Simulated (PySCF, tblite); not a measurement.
# C2H6AsB2O radical: geometry, infrared bands and EPR parameters

Aim: predict the infrared bands and EPR parameters of C2H6AsB2O radical (`BOB([AsH])C=C`).

Computed with tblite 0.8.0 and PySCF 2.14.0, with density-fitted response routines of our own, on a single molecule in the gas phase. Atoms are numbered from 0 throughout.

## (1) The molecule as given

12 atoms, charge 0, multiplicity 2; geometry from: force field or distance geometry start.

Bonds of the start (Å): B0–O1 1.48, O1–B2 1.45, B2–As3 2.06, B2–C4 1.56, C4–C5 1.32, B0–H6 1.17, B0–H7 1.20, As3–H8 1.59, C4–H9 1.09, C5–H10 1.08, C5–H11 1.08.

## (2) Optimising the geometry with GFN2-xTB

Job settings and geometry (Å):

```
{"job": {"kind": "relax", "xc": "GFN2-xTB", "basis": "xTB"}, "charge": 0, "multiplicity": 2}
B      1.969300    -1.168100    -0.523100
O      0.674100    -0.879900    -1.173200
B      0.097800     0.304200    -0.576700
As     1.228600     1.738100     0.370400
C     -1.458700     0.398500    -0.589800
C     -2.125000     0.074100     0.504400
H      1.982200    -1.862900     0.419900
H      2.799500    -0.313000    -0.686900
H      1.533400     1.109800     1.804100
H     -1.951900     0.727500    -1.508800
H     -1.542800    -0.238800     1.355400
H     -3.205300     0.109600     0.578400
```

Started as:

```sh
> OMP_NUM_THREADS=1 python probes_run.py task.json out
```

One launch serves the whole session: the jobs run in the order shown.

The log of the run:

```text
step      E/eV     max force
  0    -440.40740    3.255
  1    -440.74041    1.942
  2    -440.86855    1.898
  3    -440.93416    0.808
  4    -440.97914    0.564
  5    -441.03839    0.639
  6    -441.07260    0.620
  7    -441.10997    0.662
  8    -441.14712    0.883
  9    -441.22511    1.048
 10    -441.28613    0.876
 11    -441.34021    0.670
 12    -441.38871    0.409
 13    -441.41242    0.456
 14    -441.42956    0.327
 15    -441.44352    0.406
 16    -441.46103    0.474
 17    -441.48688    0.581
 18    -441.51747    0.665
 19    -441.54971    0.515
 20    -441.59539    0.604
 21    -441.64029    0.654
 22    -441.68873    0.826
 23    -441.72855    0.709
 24    -441.76326    0.657
 25    -441.77898    0.817
 26    -441.81990    0.435
 27    -441.85135    0.487
 28    -441.89540    0.550
 29    -441.92247    0.656
 30    -441.94951    0.615
 31    -441.96743    0.341
 32    -441.97455    0.348
 33    -441.98156    0.253
 34    -441.98883    0.215
 35    -441.99611    0.243
 36    -442.00256    0.263
 37    -442.01192    0.269
 38    -442.02133    0.195
 39    -442.02819    0.177
 40    -442.03222    0.171
 41    -442.03578    0.167
 42    -442.03952    0.147
 43    -442.04216    0.115
 44    -442.04442    0.164
 45    -442.04723    0.170
 46    -442.05110    0.144
 47    -442.05404    0.128
 48    -442.05603    0.098
 49    -442.05759    0.104
 50    -442.05904    0.104
 51    -442.06032    0.085
 52    -442.06128    0.074
 53    -442.06208    0.070
 54    -442.06293    0.074
 55    -442.06367    0.070
 56    -442.06419    0.057
 57    -442.06457    0.048
 58    -442.06499    0.046
 59    -442.06566    0.059
 60    -442.06656    0.065
 61    -442.06744    0.075
 62    -442.06807    0.076
 63    -442.06853    0.066
 64    -442.06903    0.050
 65    -442.06962    0.071
 66    -442.07035    0.075
 67    -442.07116    0.081
 68    -442.07207    0.091
 69    -442.07302    0.081
 70    -442.07413    0.092
 71    -442.07524    0.108
 72    -442.07664    0.109
 73    -442.07825    0.130
 74    -442.08041    0.107
 75    -442.08245    0.106
 76    -442.08462    0.124
 77    -442.08603    0.184
 78    -442.08882    0.129
 79    -442.09283    0.190
 80    -442.09493    0.250
 81    -442.09801    0.174
 82    -442.09800    0.385
 83    -442.10408    0.101
 84    -442.10664    0.160
 85    -442.10971    0.139
 86    -442.11134    0.144
 87    -442.11232    0.071
 88    -442.11375    0.089
 89    -442.11469    0.127
 90    -442.11641    0.126
 91    -442.11825    0.132
 92    -442.12049    0.110
 93    -442.12334    0.174
 94    -442.12695    0.151
 95    -442.13112    0.163
 96    -442.13552    0.162
 97    -442.13938    0.183
 98    -442.13959    0.298
 99    -442.14402    0.116
100    -442.14500    0.121
101    -442.14567    0.069
102    -442.14603    0.062
103    -442.14627    0.050
104    -442.14670    0.049
105    -442.14728    0.066
106    -442.14818    0.110
107    -442.14936    0.152
108    -442.15100    0.186
109    -442.15295    0.158
110    -442.15439    0.178
111    -442.15593    0.111
112    -442.15735    0.119
113    -442.15854    0.121
114    -442.15927    0.098
115    -442.15989    0.088
116    -442.16026    0.046
117    -442.16044    0.046
118    -442.16051    0.017
119    -442.16055    0.014
120    -442.16058    0.012
121    -442.16059    0.013
122    -442.16059    0.006
```

Step by step: (not every step is listed)

```
step  energy from step 0 (eV)  largest force (eV/Å)
   0                   0.0000                3.2555
   1                  -0.3330                1.9415
   2                  -0.4612                1.8983
   3                  -0.5268                0.8079
   4                  -0.5717                0.5639
   5                  -0.6310                0.6390
   6                  -0.6652                0.6203
   7                  -0.7026                0.6616
   8                  -0.7397                0.8833
  18                  -1.1101                0.6645
  28                  -1.4880                0.5496
  38                  -1.6139                0.1951
  48                  -1.6486                0.0977
  58                  -1.6576                0.0463
  68                  -1.6647                0.0912
  78                  -1.6814                0.1287
  88                  -1.7063                0.0892
  98                  -1.7322                0.2981
 108                  -1.7436                0.1864
 117                  -1.7530                0.0464
 118                  -1.7531                0.0171
 119                  -1.7532                0.0145
 120                  -1.7532                0.0124
 121                  -1.7532                0.0127
 122                  -1.7532                0.0057
```

Distances of close pairs at the start and the end, largest changes first:

```
  bond  before (Å)  after (Å)  change (Å)
 B0–O1       1.478      1.294      -0.183
 O1–B2       1.446      1.313      -0.133
As3–H8       1.595      1.516      -0.079
B2–As3       2.057      2.020      -0.037
 B0–H7       1.203      1.183      -0.020
 B2–C4       1.559      1.571      +0.012
 B0–H6       1.171      1.183      +0.011
 C4–C5       1.322      1.329      +0.007
```

The next job starts from the end point, and lists it.

## (3) Vibrational analysis with GFN2-xTB

Job settings and geometry (Å):

```
{"job": {"kind": "ir", "xc": "GFN2-xTB", "basis": "xTB"}, "charge": 0, "multiplicity": 2}
B      2.110318    -1.087545    -0.861541
O      1.135606    -0.432590    -0.316983
B      0.136770     0.228182     0.221133
As     0.497344     1.677184     1.582143
C     -1.330698    -0.123887    -0.216015
C     -2.422043     0.459968     0.268015
H      2.508058    -2.077183    -0.350864
H      2.602153    -0.682773    -1.857959
H      2.000540     1.496721     1.505420
H     -1.462142    -0.896719    -0.968403
H     -2.354477     1.235521     1.020683
H     -3.420231     0.202436    -0.051657
```

The log of the run:

```text
mode    cm-1     km/mol
  1      62.2      0.04
  2     106.2      1.17
  3     133.1      0.56
  4     139.5      0.07
  5     199.4      0.01
  6     301.5      3.13
  7     303.6      3.69
  8     331.0      0.01
  9     397.5      1.24
 10     456.5      2.65
 11     597.2     28.49
 12     696.0     35.31
 13     868.1    112.01
 14     902.2     33.31
 15     916.0     15.88
 16     943.8     55.02
 17    1030.8     11.33
 18    1051.4     25.41
 19    1068.9     48.86
 20    1230.2     17.26
 21    1283.8      0.57
 22    1409.9      4.72
 23    1558.6    230.14
 24    1653.3      1.69
 25    1843.6    767.47
 26    2515.3    221.48
 27    2516.5    196.29
 28    3006.2     48.52
 29    3034.1     55.55
 30    3084.0     58.92
```

Which atoms move in the most intense modes:

```
cm⁻¹  km/mol                      atoms
 868   112.0  H6 36 %, H7 36 %, B0 26 %
 944    55.0  H6 36 %, H7 35 %, B0 21 %
1559   230.1  O1 56 %, B0 27 %, B2 14 %
1844   767.5                    H8 99 %
2515   221.5           H7 84 %, H6 11 %
2516   196.3                    H6 82 %
3034    55.5                   H10 88 %
3084    58.9                   H11 87 %
```

## (4) EPR parameters: B3LYP/def2-TZVP-core+pcH-1

Settings changed since step 3:

```diff
@@ -1,2 +1,2 @@
-{"job": {"kind": "ir", "xc": "GFN2-xTB", "basis": "xTB"}, "charge": 0, "multiplicity": 2}
+{"job": {"kind": "epr", "basis": "pcH-1"}, "charge": 0, "multiplicity": 2}
 B      2.110318    -1.087545    -0.861541
```

Method: UKS B3LYP, def2-TZVP-core on As, pcH-1 on B C H O, non-relativistic, mean-field spin-orbit, GIAO.

The log of the run:

```text
UKS, coarse grid
  cycle   1  E = -2440.60710658  |g| = 1.43e+00
  cycle   2  E = -2440.35071526  |g| = 1.12e+00
  cycle   3  E = -2440.56882267  |g| = 6.92e-01
  cycle   4  E = -2440.72944273  |g| = 1.27e-01
  cycle   5  E = -2440.73268409  |g| = 6.00e-02
  cycle   6  E = -2440.73432451  |g| = 2.17e-02
  cycle   7  E = -2440.73453206  |g| = 3.53e-03
  cycle   8  E = -2440.73453888  |g| = 9.52e-04
UKS, final grid
  cycle   1  E = -2440.73453787  |g| = 1.12e-03
  cycle   2  E = -2440.73453722  |g| = 1.65e-03
  cycle   3  E = -2440.73453857  |g| = 2.57e-04
  cycle   4  E = -2440.73453860  |g| = 5.45e-05
  cycle   5  E = -2440.73453860  |g| = 1.68e-05
E = -2440.73453860 Eh   <S^2> = 0.7530 (exact 0.7500)
g shifts (ppm)      1          2          3
  rmc          -173       -173       -173
  gc            -24         48         42
  oz_so         558      32238     106490
  total         361      32114     106361
hyperfine (MHz)  atom isotope    a_iso     a_fc   dipolar eigenvalues
    0   11B      -2.35      -2.36     -0.87     -0.35      1.23
    1   17O      -2.78      -3.47    -10.65      4.84      5.81
    2   11B     -13.67     -12.88     -2.52     -0.20      2.71
    3  75As      11.15      16.09   -257.52   -248.28    505.80
    4   13C      -3.05      -2.94     -0.85     -0.09      0.95
    5   13C       3.12       3.06     -3.74     -2.57      6.31
    6    1H       8.21       8.21     -0.91     -0.71      1.62
    7    1H       8.28       8.29     -0.91     -0.71      1.62
    8    1H     -33.51     -34.54    -12.90      3.43      9.47
    9    1H      -0.62      -0.62     -1.13     -0.56      1.69
   10    1H      -2.06      -2.16     -1.93     -1.10      3.03
   11    1H      -2.57      -2.60     -2.31     -0.80      3.11
```

Run time: 2.5 min. Hardware: 1 thread of Arm Neoverse V1, shared host; peak memory 1.1 GiB.

Principal g values 2.00268, 2.03443, 2.10868; g(iso) = 2.04860, against 2.00232 for a free electron.

Hyperfine couplings; where a row names several nuclei, a(iso) is their mean (it holds for fast rotation or exchange) and the dipolar term the largest among them:

```
nuclei  isotope  a(iso) (MHz)  a(iso) (G, at g = 2.0023)  largest dipolar term (MHz)
    H8       1H         -33.5                      -12.0                       -12.9
    B2      11B         -13.7                       -4.9                         2.7
   As3     75As          11.1                        4.0                       505.8
H6, H7       1H           8.2                        2.9                         1.6
    C5      13C           3.1                        1.1                         6.3
    C4      13C          -3.0                       -1.1                         0.9
    O1      17O          -2.8                       -1.0                       -10.6
   H11       1H          -2.6                       -0.9                         3.1
    B0      11B          -2.4                       -0.8                         1.2
   H10       1H          -2.1                       -0.7                         3.0
    H9       1H          -0.6                       -0.2                         1.7
```

Mulliken spin populations:

```
atom  value (e)
  B0      -0.01
  O1       0.03
  B2       0.01
 As3       0.96
  C4      -0.01
  C5       0.04
  H6       0.01
  H7       0.01
  H8      -0.03
  H9       0.00
 H10       0.00
 H11       0.00
```

In first order the couplings over 0.8 MHz of 1H, 11B, 75As give 1536 distinct lines over 48.6 G, if the averaged nuclei exchange fast; the same motion can average rows kept apart here too.

The fields below are evaluated on a grid from the run's orbitals.

ELF in a plane through or near 10 of the atoms.

Ten even steps from '0' (0.00) to '9' (1.00):
```
0000000000000000000000000000
0000000000000012210000000000
0000000002211367763000000000
0000000048974578987200000000
0000000299998324898300000000
0000000299997346486100000000
0000000015874252550023100000
0000000000005887301999810000
0000000024423466105999810000
0000011148876557535797200000
0000024017528379367738740000
0000025142885146337599995000
0000014412551059973399995000
0000001211100099992049961000
0000000000000189991000000000
0000000000000014420000000000
0000000000000000000000000000
0000000000000000000000000000
0000000000000000000000000000
0000000000000000000000000000
```
The map spans 11.8 Å across and 10.5 Å up, centred on the molecule. Atoms in the plane (x, y in Å): B0 (-2.4, -0.6), O1 (-1.2, -0.1), B2 (0.0, 0.3), As3 (0.3, 2.3), C4 (1.2, -0.6), C5 (2.5, -0.3), H8 (-1.2, 2.6), H9 (1.0, -1.7), H10 (2.7, 0.8), H11 (3.3, -1.0).

log10 of the density (e/Å³) in the same plane.

Values, 10 rows by 14 columns:
```
-4.0 -4.0 -4.0 -4.0 -4.0 -3.7 -3.3 -3.0 -3.1 -3.7 -4.0 -4.0 -4.0 -4.0
-4.0 -4.0 -4.0 -3.9 -2.8 -2.0 -1.7 -1.4 -1.6 -2.2 -3.2 -4.0 -4.0 -4.0
-4.0 -4.0 -4.0 -3.2 -1.8 -0.5 -0.3  0.1 -0.4 -1.5 -2.6 -3.8 -4.0 -4.0
-4.0 -4.0 -4.0 -3.1 -2.0 -0.9 -0.3  1.1 -0.3 -1.4 -1.7 -2.4 -3.6 -4.0
-4.0 -3.8 -2.8 -2.1 -1.4 -0.7 -0.4 -0.1 -0.8 -0.7  0.2 -1.3 -2.8 -4.0
-4.0 -3.1 -1.8 -0.6  0.3  0.8  0.3  0.0  0.5  0.4  0.5 -0.7 -2.2 -3.7
-4.0 -3.1 -1.8 -0.7 -0.5 -0.7 -1.2 -0.7  0.3 -0.5 -0.3 -0.6 -2.1 -3.7
-4.0 -3.9 -2.9 -2.3 -2.2 -2.6 -2.7 -1.6 -1.1 -1.8 -2.4 -2.5 -3.4 -4.0
-4.0 -4.0 -4.0 -4.0 -4.0 -4.0 -4.0 -3.5 -3.2 -3.6 -4.0 -4.0 -4.0 -4.0
-4.0 -4.0 -4.0 -4.0 -4.0 -4.0 -4.0 -4.0 -4.0 -4.0 -4.0 -4.0 -4.0 -4.0
```
The map spans 11.8 Å across and 10.5 Å up, centred on the molecule. Atoms in the plane (x, y in Å): B0 (-2.4, -0.6), O1 (-1.2, -0.1), B2 (0.0, 0.3), As3 (0.3, 2.3), C4 (1.2, -0.6), C5 (2.5, -0.3), H8 (-1.2, 2.6), H9 (1.0, -1.7), H10 (2.7, 0.8), H11 (3.3, -1.0).

On the surface of density 0.002 e/bohr³ the electrostatic potential runs from -0.43 V near As3 to 1.20 V near B0.

The spin density lies nearest to As3 73 %; H8 11 %; B2 7 %.

## (5) Summary of results

```
                                                                  quantity                  value
                                 strongest single infrared mode (GFN2-xTB)  1844 cm⁻¹, 767 km/mol
                                              zero-point energy (GFN2-xTB)          48.1 kcal/mol
                                                            g(iso) (B3LYP)                2.04860
                                                                      ⟨S²⟩     0.753 (exact 0.75)
                                        largest a(iso) (averaged by class)    1H on H8, -33.5 MHz
potential on the surface of density 0.002 e/bohr³, 1st and 99th percentile     -0.43 V and 1.20 V
```

**Reading.** The optimisation took 122 steps and gained 1.753 eV; among the close pairs (by a distance rule), B0–O1 changed most, from 1.478 to 1.294 Å. No mode is imaginary among the 30: a minimum at this level. The strongest single mode, at 1844 cm⁻¹, moves mainly H8. Unscaled tight-binding wavenumbers are off by several per cent, some by more. Its intensities can rank the bands wrongly. As3 carries the largest spin population, 0.96 e. The isotropic g lies 46.3 ppt above the free-electron value. The hyperfine terms hold no scalar relativity, which the heavier nuclei need. These values are for one conformer; the search (at its own cheap level) found 2 more, at 0.72, 1.04 kcal/mol, and measured spectra average over such forms.
